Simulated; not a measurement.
**CrO2: energy against volume**

The task, for CrO2: follow energy and moments against volume.

Program: an electronic-structure code. Level of theory: DFT PBE, scalar-relativistic, plane waves, PAW. These are calculated values, not measurements.

1 further run of the same task is left out (it didn't finish).

## Step 1: Starting point

The structure is trigonal, space group P-3m1 (No. 164). Conventional cell: a = 2.894 Å, b = 2.894 Å, c = 5.343 Å, α = 90.00°, β = 90.00°, γ = 120.00°. Around Cr (site symmetry -3m) lie 6 O at 1.92 Å. O (site symmetry 3m) is surrounded by 3 Cr at 1.92 Å.

Coordinates:

```
CELL_PARAMETERS angstrom
2.89372 0.00000 0.00000
-1.44686 2.50604 0.00000
0.00000 0.00000 5.34313
ATOMIC_POSITIONS crystal
Cr 0.00000 0.00000 0.00000
O 0.33333 0.66667 0.17743
O 0.66667 0.33333 0.82257
```

This cell was relaxed beforehand with the same method: volume 12.92 Å³/atom, gap on the mesh none (metal), site moments up to 1.7 μB.


## Step 2: V/V0 = 0.8, start: antiferromagnetic, doubled cell, propagation vector (0, 0, 1/2)

input.yaml

```yaml
crystal:
  lattice:
    - [2.6862933588, 0.0, 0.0]
    - [-1.3431466794, 2.3263982907, 0.0]
    - [0.0, 0.0, 9.9202400483]
  atoms:
    - { symbol: Cr, position: [1.0, 0.0, 1.0], spin: 3.0 }
    - { symbol: O, position: [0.3333333333, 0.6666666667, 0.0887134882] }
    - { symbol: O, position: [0.6666666667, 0.3333333333, 0.4112865118] }
    - { symbol: Cr, position: [1.0, 0.0, 0.5], spin: -3.0 }
    - { symbol: O, position: [0.3333333333, 0.6666666667, 0.5887134882] }
    - { symbol: O, position: [0.6666666667, 0.3333333333, 0.9112865118] }
basis:
  ecutwfc: 420
kpoints:
  mp_grid: { grid: [18, 18, 4] }
hamiltonian:
  xc: pbe
scf:
  occupations: { method: gaussian, width: 0.1 }
  lower_state_search: "off"
output:
  forces: true
  stress: true
  eigenvalues: true
  populations: true
magnetization:
  spin_polarized: true
```

On the command line:

```sh
dft run input.yaml --threads 1 --pin off --max-ram 2560MiB --backend cpu --events-out ev --progress --plain --runs-dir out
```

Log:

```text
Warning: RAYON_NUM_THREADS=1 ignored (pool sized by the plan → 1); use --threads N
Engine: dft, aarch64-unknown-linux-gnu
Pseudopotentials: kind: paw
Pseudopotential: Cr, paw, valence charge 14, recommended cutoff 420 eV (normal), Cr.paw
Pseudopotential: O, paw, valence charge 6, recommended cutoff 420 eV (normal), O.paw
Functional definition: PBE
  parameter kappa = 0.804
  parameter beta = 0.06672455060314922
  exchange = pbe_x(kappa = kappa, mu = beta*pi^2/3)
  correlation = pbe_c(beta = beta)
Crystal: 6 atoms, lattice volume = 61.995 Å³
Basis set: ecut = 420 eV, 1251 PW (Γ), exchange–correlation on 36×36×144 points (8 copies of the dense FFT grid, shifted against one another)
Bands: 35, of which v1, the nominal top of the filled ones, is band 26 counted from 1 (25 counted from 0)
Symmetry: 12 space group operations
Space group: P-3m1 (ITA 164), of the structure as read, at distance tolerance 4.0e-5 Å
Magnetic group: BNS 164.90 (UNI 1320), of the structure as read, at distance tolerance 4.0e-5 Å
k-points: 138 of 1296
Non-local potential: Cr, projectors of the file, l = 0: 3, l = 1: 2, l = 2: 3, l = 3: 1
Non-local potential: O, projectors of the file, l = 0: 2, l = 1: 2, l = 2: 1
PAW form: soft (Blöchl's): semilocal exchange-correlation on the pseudo side does not see the compensation charge
PAW one-centre angular grid: Cr, 590 points (default); XC on 64 Gauss nodes
PAW one-centre angular grid: O, 110 points (default); XC on 64 Gauss nodes
Initial density: superposition of atomic densities (chi_scale 0.1, normalization cell, long waves kept (reshape's long-wave potential 0.16 eV rms))
Starting moments: Σ|m| = 6 μB on 2 of 6 sites
Starting magnetic order: antiferromagnet; a translation exchanges its spin sublattices: spin-degenerate at every k-point
Initial wavefunctions: pseudopotential atomic-orbital guess
Functional: x = pbe(κ = 0.804, μ = 0.2195149727645171), c = pbe(β = 0.06672455060314922)
SCF iter   1: F=—  HF=-9024.040107 eV  |F-HF|=—  |Δ(HF+E_count)|=         —  Δρ=5.57e-2 (↑5.57e-2 ↓5.57e-2)  dr2=5.01e0  dr2_m=5.79e-1  M=0.000 μB ∫|m|=4.266 μB  β_m=0.30  ethr=3.10e-3  ⟨swp⟩=6.3  Hψ=20445  notcnv=0  defer=13
preconditioner: auto → none  [metal: Δε(μ)=0.026 eV  Ē_g=12.317 eV  σ=0.100 eV  W_gap=0.14  n_scr=8 (ndim 8)  ℏωp=28.3 eV  f_vac=0.184  D(μ)=2.69/eV (n_scr^D=26)  sad-step TF]
SCF iter   2: F=—  HF=-9023.574877 eV  |F-HF|=—  |Δ(HF+E_count)|=   4.65e-1  Δρ=3.50e-2 (↑3.50e-2 ↓3.50e-2)  dr2=1.81e0  dr2_m=4.05e-1  M=0.000 μB ∫|m|=4.282 μB  β_m=0.30  ethr=3.10e-3  ⟨swp⟩=3.1  Hψ=9221  notcnv=0  defer=138
Mixer restart at iter 2: flushing history
spin-set hold released at iteration 2 (the charge has settled, or the pull on large starting moments outlasts its swing): the magnetisation degrees of freedom join the quasi-Newton model from the next iteration; the mixer history was flushed
SCF iter   3: F=—  HF=-9023.256468 eV  |F-HF|=—  |Δ(HF+E_count)|=   3.18e-1  Δρ=2.41e-2 (↑2.41e-2 ↓2.41e-2)  dr2=4.01e-1  dr2_m=2.25e-1  M=0.000 μB ∫|m|=4.230 μB  β_m=0.47  ethr=3.10e-3  ⟨swp⟩=2.2  Hψ=8015  notcnv=0  defer=146
SCF iter   4: F=—  HF=-9023.392214 eV  |F-HF|=—  |Δ(HF+E_count)|=   1.36e-1  Δρ=1.01e-2 (↑1.01e-2 ↓1.01e-2)  dr2=6.92e-2  dr2_m=2.96e-2  M=0.000 μB ∫|m|=4.148 μB  β_m=0.54  ethr=7.72e-4  ⟨swp⟩=2.8  Hψ=8771  notcnv=0  defer=158
SCF iter   5: F=—  HF=-9023.467325 eV  |F-HF|=—  |Δ(HF+E_count)|=   7.51e-2  Δρ=1.23e-2 (↑1.23e-2 ↓1.23e-2)  dr2=3.21e-1  dr2_m=1.23e-2  M=0.000 μB ∫|m|=4.105 μB  β_m=0.40  ethr=1.33e-4  ⟨swp⟩=2.0  Hψ=9602  notcnv=0  defer=150  recentre
SCF iter   6: F=—  HF=-9023.419103 eV  |F-HF|=—  |Δ(HF+E_count)|=   4.82e-2  Δρ=1.96e-3 (↑1.96e-3 ↓1.96e-3)  dr2=2.84e-4  dr2_m=1.97e-3  M=0.000 μB ∫|m|=4.092 μB  β_m=0.70  ethr=1.33e-4  ⟨swp⟩=2.9  Hψ=11487  notcnv=0  defer=150
SCF iter   7: F=—  HF=-9023.420033 eV  |F-HF|=—  |Δ(HF+E_count)|=   9.30e-4  Δρ=5.18e-4 (↑5.18e-4 ↓5.18e-4)  dr2=1.21e-4  dr2_m=1.17e-4  M=0.000 μB ∫|m|=4.077 μB  β_m=0.79  ethr=5.47e-7  ⟨swp⟩=2.7  Hψ=9111  notcnv=0  defer=150
SCF iter   8: F=—  HF=-9023.420064 eV  |F-HF|=—  |Δ(HF+E_count)|=   3.12e-5  Δρ=8.21e-5 (↑8.21e-5 ↓8.21e-5)  dr2=6.72e-6  dr2_m=1.90e-6  M=0.000 μB ∫|m|=4.074 μB  β_m=0.83  ethr=2.33e-7  ⟨swp⟩=2.0  Hψ=7104  notcnv=0  defer=150
SCF iter   9: F=—  HF=-9023.420038 eV  |F-HF|=—  |Δ(HF+E_count)|=   2.64e-5  Δρ=2.43e-5 (↑2.43e-5 ↓2.43e-5)  dr2=6.68e-7  dr2_m=7.30e-8  M=0.000 μB ∫|m|=4.073 μB  β_m=0.76  ethr=1.29e-8  ⟨swp⟩=2.2  Hψ=8037  notcnv=0  defer=150
SCF iter  10: F=-9023.420037 eV  HF=-9023.420037 eV  |F-HF|=1.58e-8  |Δ(HF+E_count)|=   1.92e-7  Δρ=6.02e-6 (↑6.02e-6 ↓6.02e-6)  dr2=2.90e-8  dr2_m=1.13e-8  M=0.000 μB ∫|m|=4.073 μB  ethr=1.92e-10  ⟨swp⟩=12.6  Hψ=23488  notcnv=0
SCF 1 converged in 10 iterations: F = -9023.420037 eV  dr2 = 2.90e-8
SCF converged after 10 iterations
Magnetization: 0.0000 μB (26.0000 up, 26.0000 down)
Absolute magnetization: 4.0736 μB (∫|ρ↑−ρ↓|, with the PAW one-centre terms)
Spin contamination: 1.9785 ħ² per cell (⟨S²⟩ above its minimum at these occupations)
Per-site moments (μB) at R_I (Å): [(1.540913953873512, 0.7355806925595454), (0.020958034950750815, 0.7355806925595454), (-0.020958034950750708, 0.7355806925595456), (-1.540913953873512, 0.7355806925595456), (-0.02095803495075073, 0.7355806925595456), (0.020958034950750833, 0.7355806925595454)]
Free energy (F): -9023.420037 eV
Harris-Foulkes:  -9023.420037 eV  (|F-HF|=1.58e-8)
Internal energy: -9023.405747 eV  (E = F + TS)
E sigma→0 (E₀):  -9023.412892 eV
Entropy (-TS):   -0.014291 eV (-2.382 meV/atom)
Fermi energy:    9.692352 eV
--- Per-component energies (eV) ---
  E_band       = -609.670417
  E_kinetic    = 1408.817031
  E_local      = -7144.533366  (includes V_loc(G=0)·N_el)
  E_nonlocal   = 354.931045
  E_hartree    = 3065.853802
  E_xc         = -579.043912
  E_vxc        = -739.329325  (∫ρ·V_xc dr)
  E_paw        = -3024.264205  (= ΣΔE_a)
  E_vpaw       = -621.286318  (= ΣTr[D̂ρ^β])
  E_aug_tail   = 0.010254  (compensation charges beyond the density's cutoff)
  E_ewald      = -3105.176396
  E_smearing   = -0.014291  (= −TS)
  E_closure    = -0.000000  (closes the sum)
  Σ components = -9023.420037   (vs F -9023.420037, Δ=0.00e0)
--- Forces (eV/Å), atoms counted from 1 ---
  atom   1  Cr     0.00000000    -0.00000000     0.00000000
  atom   2  O      0.00000000    -0.00000000     4.54394562
  atom   3  O     -0.00000000     0.00000000    -4.54394562
  atom   4  Cr     0.00000000     0.00000000     0.00000000
  atom   5  O      0.00000000    -0.00000000     4.54394562
  atom   6  O     -0.00000000     0.00000000    -4.54394562
  max |Σ_I F_I| component: 8.88e-16 eV/Å
--- Stress (GPa, compression-positive) ---
       71.320872      -0.000000       0.000000
       -0.000000      71.320872      -0.000000
        0.000000       0.000000      41.883531
  P = ⅓ Tr σ = 61.5084 GPa (615.084 kbar)
--- Band table (eV; the first three rows and the last of 276) ---
  k-point 0 ↑: bands = ["-64.0776", "-61.9886", "-35.4329", "-35.2610", "-35.2610", "-33.3913", "-33.2269", "-33.2269", "-11.9979", "-11.8621", "-9.0592", "-8.9359", "1.8245", "1.9530", "1.9530", "2.4632", "2.4632", "2.5171", "5.9025", "6.6704", "7.1747", "7.1747", "7.2346", "7.2346", "7.9198", "7.9198", "10.1362", "10.1362", "10.6519", "12.4479", "14.3049", "14.3049", "15.1714", "15.1714", "16.4147"]
  k-point 1 ↑: bands = ["-64.0776", "-61.9886", "-35.4329", "-35.2610", "-35.2610", "-33.3913", "-33.2269", "-33.2269", "-11.9968", "-11.8634", "-9.0532", "-8.9418", "1.8537", "1.9531", "1.9531", "2.4634", "2.4634", "2.4731", "6.0187", "6.5609", "7.1751", "7.1751", "7.2347", "7.2347", "7.9199", "7.9199", "10.1362", "10.1362", "10.6611", "12.4502", "14.3050", "14.3050", "15.1715", "15.1715", "16.5550"]
  k-point 2 ↑: bands = ["-64.0776", "-61.9886", "-35.4329", "-35.2610", "-35.2610", "-33.3913", "-33.2269", "-33.2269", "-11.9956", "-11.8647", "-9.0465", "-8.9484", "1.8865", "1.9530", "1.9530", "2.4252", "2.4633", "2.4633", "6.2741", "6.3104", "7.1752", "7.1752", "7.2344", "7.2344", "7.9199", "7.9199", "10.1362", "10.1362", "10.6697", "12.4521", "14.3050", "14.3050", "15.1714", "15.1714", "16.8999"]
  k-point 137 ↓: bands = ["-63.9820", "-61.8852", "-35.6746", "-35.6746", "-35.2999", "-33.6864", "-33.6864", "-33.2347", "-9.7510", "-9.7510", "-9.6351", "-9.6351", "2.0033", "2.0033", "2.4883", "2.4883", "3.3437", "3.5745", "5.0092", "5.0092", "5.3531", "5.3531", "5.6444", "5.7892", "8.2753", "9.8979", "9.8979", "10.4293", "11.8813", "11.8813", "13.4638", "13.4638", "14.4361", "14.4361", "22.3464"]
--- Löwdin populations: 6 sites ---
  site symbol       q [e]    m [muB]
     0     Cr     12.7895     1.9001
     1      O      6.5417     0.0335
     2      O      6.5417    -0.0335
     3     Cr     12.7895    -1.9001
     4      O      6.5417    -0.0335
     5      O      6.5417     0.0335
  spilling = 0.004892 (of n_electrons = 52.000000)
```

It took 23 s on 1 thread of Arm Neoverse V2, shared host; peak memory 0.57 GiB.

This run gives -1503.9021 eV/atom at zero smearing, pressure 61.51 GPa, largest force 4.544 eV/Å and no gap on the mesh. Site moments in spheres: Cr +1.54, Cr -1.54 μB; cell moment 0.00 μB.

## Step 3: V/V0 = 0.86, start: antiferromagnetic, doubled cell, propagation vector (0, 0, 1/2)

Changes to input.yaml since step 2:

```diff
@@ -2,5 +2,5 @@
   lattice:
-    - [2.6862933588, 0.0, 0.0]
-    - [-1.3431466794, 2.3263982907, 0.0]
-    - [0.0, 0.0, 9.9202400483]
+    - [2.751838399, 0.0, 0.0]
+    - [-1.3759191995, 2.3831619606, 0.0]
+    - [0.0, 0.0, 10.1622919935]
   atoms:
```

On the command line:

```sh
dft run input.yaml --threads 1 --pin off --max-ram 2560MiB --backend cpu --events-out ev --progress --plain --runs-dir out
```

Log:

```text
[... 40 lines left out ...]
SCF 1 converged in 10 iterations: F = -9024.806537 eV  dr2 = 2.16e-8
SCF converged after 10 iterations
Magnetization: 0.0000 μB (26.0000 up, 26.0000 down)
Absolute magnetization: 4.1496 μB (∫|ρ↑−ρ↓|, with the PAW one-centre terms)
Spin contamination: 1.9850 ħ² per cell (⟨S²⟩ above its minimum at these occupations)
Per-site moments (μB) at R_I (Å): [(1.6023699618906115, 0.7535287196828363), (1.73532896651014e-5, 0.7535287196828363), (-1.7353289665173603e-5, 0.7535287196828364), (-1.6023699618906115, 0.7535287196828364), (-1.7353289665103086e-5, 0.7535287196828364), (1.735328966516353e-5, 0.7535287196828364)]
Free energy (F): -9024.806537 eV
Harris-Foulkes:  -9024.806537 eV  (|F-HF|=6.56e-9)
Internal energy: -9024.790856 eV  (E = F + TS)
E sigma→0 (E₀):  -9024.798696 eV
Entropy (-TS):   -0.015681 eV (-2.614 meV/atom)
Fermi energy:    8.387236 eV
--- Per-component energies (eV) ---
  E_band       = -657.573837
  E_kinetic    = 1396.892736
  E_local      = -7235.340040  (includes V_loc(G=0)·N_el)
  E_nonlocal   = 351.476928
  E_hartree    = 3091.268773
  E_xc         = -576.474830
  E_vxc        = -735.766868  (∫ρ·V_xc dr)
  E_paw        = -3021.409345  (= ΣΔE_a)
  E_vpaw       = -617.389626  (= ΣTr[D̂ρ^β])
  E_aug_tail   = 0.010250  (compensation charges beyond the density's cutoff)
  E_ewald      = -3031.215326
  E_smearing   = -0.015681  (= −TS)
  E_closure    = -0.000000  (closes the sum)
  Σ components = -9024.806537   (vs F -9024.806537, Δ=0.00e0)
--- Forces (eV/Å), atoms counted from 1 ---
  atom   1  Cr    -0.00000000     0.00000000     0.00000000
  atom   2  O      0.00000000    -0.00000000     2.75486197
  atom   3  O      0.00000000     0.00000000    -2.75486197
  atom   4  Cr     0.00000000     0.00000000     0.00000000
  atom   5  O      0.00000000    -0.00000000     2.75486197
  atom   6  O      0.00000000     0.00000000    -2.75486197
  max |Σ_I F_I| component: 1.85e-17 eV/Å
--- Stress (GPa, compression-positive) ---
       41.157770       0.000000       0.000000
       -0.000000      41.157770       0.000000
        0.000000       0.000000      24.222116
  P = ⅓ Tr σ = 35.5126 GPa (355.126 kbar)
--- Band table (eV; the first three rows and the last of 276) ---
  k-point 0 ↑: bands = ["-65.2334", "-63.0946", "-36.5699", "-36.4324", "-36.4324", "-34.4644", "-34.3545", "-34.3545", "-12.5634", "-12.4698", "-9.9389", "-9.8632", "1.2400", "1.3585", "1.3585", "1.8547", "1.8547", "1.8786", "5.1003", "5.7797", "6.1665", "6.1665", "6.1869", "6.1869", "6.7904", "6.7904", "9.0600", "9.0600", "9.2674", "11.0948", "12.6808", "12.6808", "13.5558", "13.5558", "15.0082"]
  k-point 1 ↑: bands = ["-65.2334", "-63.0946", "-36.5699", "-36.4324", "-36.4324", "-34.4644", "-34.3545", "-34.3545", "-12.5623", "-12.4711", "-9.9326", "-9.8694", "1.2630", "1.3586", "1.3586", "1.8432", "1.8548", "1.8548", "5.2031", "5.6815", "6.1674", "6.1674", "6.1868", "6.1868", "6.7905", "6.7905", "9.0601", "9.0601", "9.2738", "11.0968", "12.6810", "12.6810", "13.5560", "13.5560", "15.1514"]
  k-point 2 ↑: bands = ["-65.2334", "-63.0946", "-36.5699", "-36.4324", "-36.4324", "-34.4644", "-34.3545", "-34.3545", "-12.5611", "-12.4725", "-9.9248", "-9.8771", "1.2891", "1.3586", "1.3586", "1.8051", "1.8548", "1.8548", "5.4418", "5.4466", "6.1677", "6.1677", "6.1863", "6.1863", "6.7905", "6.7905", "9.0600", "9.0600", "9.2800", "11.0987", "12.6811", "12.6811", "13.5560", "13.5560", "15.4996"]
  k-point 137 ↓: bands = ["-65.1652", "-63.0205", "-36.7448", "-36.7448", "-36.4722", "-34.7033", "-34.7033", "-34.3483", "-10.5321", "-10.5321", "-10.4674", "-10.4674", "1.3664", "1.3664", "1.8238", "1.8238", "2.5297", "2.7303", "4.1676", "4.1676", "4.4883", "4.4883", "4.7092", "4.8155", "7.1109", "8.5744", "8.5744", "9.3241", "10.5985", "10.5985", "11.8645", "11.8645", "12.8512", "12.8512", "20.9980"]
--- Löwdin populations: 6 sites ---
  site symbol       q [e]    m [muB]
     0     Cr     12.7569     1.9522
     1      O      6.5576     0.0070
     2      O      6.5576    -0.0070
     3     Cr     12.7569    -1.9522
     4      O      6.5576    -0.0070
     5      O      6.5576     0.0070
  spilling = 0.004923 (of n_electrons = 52.000000)
```

Wall time 23 s (1 thread of Arm Neoverse V2, shared host); peak memory 0.6 GiB.

Result: -1504.1331 eV/atom at zero smearing, pressure 35.51 GPa, largest force 2.755 eV/Å and no gap on the mesh. Site moments in spheres: Cr +1.60, Cr -1.60 μB; cell moment 0.00 μB.

(Part 1 of 4 ends here.)
